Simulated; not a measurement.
# InBi: the cost of one run

Computed with an electronic-structure code (DFT r²SCAN, scalar-relativistic, plane waves, PAW, unless a step's input says otherwise).

The COD entry's cell or inner coordinates are ideal or old and differ from later refinements, so a difference from it is no clean test against experiment.

1 further run of the same task is left out (it didn't finish). Runs told in other sessions of the task aren't counted.

### 1 The starting structure

It takes space group P4/nmm (No. 129, tetragonal). Conventional cell: a = 4.849 Å, b = 4.849 Å, c = 5.383 Å, α = 90.00°, β = 90.00°, γ = 90.00°. In (site symmetry -4m2) has 4 Bi at 3.08 Å and 4 In at 3.43 Å in its first shell of neighbours. Around Bi (site symmetry 4mm) lie 4 In at 3.08 Å.

Structure file:

```cif
data_structure
_symmetry_space_group_name_H-M 'P4/nmm:1'
_symmetry_Int_Tables_number 129
_cell_length_a 4.8487
_cell_length_b 4.8487
_cell_length_c 5.3828
_cell_angle_alpha 90.000
_cell_angle_beta 90.000
_cell_angle_gamma 90.000
_cell_volume 126.55
loop_
_atom_site_label
_atom_site_type_symbol
_atom_site_symmetry_multiplicity
_atom_site_Wyckoff_symbol
_atom_site_fract_x
_atom_site_fract_y
_atom_site_fract_z
_atom_site_occupancy
In1 In 2 a 0.00000 0.00000 0.00000 1
Bi1 Bi 2 c 0.00000 0.50000 0.35386 1
```

This cell comes from an earlier session at r²SCAN: 31.637 Å³/atom at 0.00 GPa, on a 8×8×8 mesh.

The changes: atom 3 (Bi) moved 0.12 Å along z; strain e2 = +0.01, atoms carried along; all atoms moved at random (σ = 0.06 Å), cell strained at random (1 %).

### 2 Atom 3 (Bi) moved 0.12 Å along z

input.yaml

```yaml
crystal:
  lattice:
    - [4.848700578, 0.0, 0.0]
    - [0.0, 4.848700578, 0.0]
    - [0.0, 0.0, 5.382804932]
  atoms:
    - { symbol: In, position: [0.0, 0.0, 0.0] }
    - { symbol: In, position: [0.5, 0.5, 0.0] }
    - { symbol: Bi, position: [0.0, 0.5, 0.3761485952] }
    - { symbol: Bi, position: [0.5, 0.0, 0.6461446147] }
basis:
  ecutwfc: 500
  ecutrho_ratio: 4
kpoints:
  mp_grid: { grid: [8, 8, 8] }
hamiltonian:
  xc: r2scan
scf:
  occupations: { method: gaussian, width: 0.05 }
output:
  forces: true
  stress: true
  eigenvalues: true
  write_density: true
  write_potential: true
  elf: true
  volumetric_format: npy
```

The run is started by

```
$ dft run input.yaml --threads 4 --pin off --max-ram 7168MiB --backend cpu --events-out ev --progress --plain --runs-dir out
```

What time and memory should one allow on 4 threads of AMD EPYC 9R45 (Zen 5), shared host?

About 6 s, with a peak of 0.83 GiB.
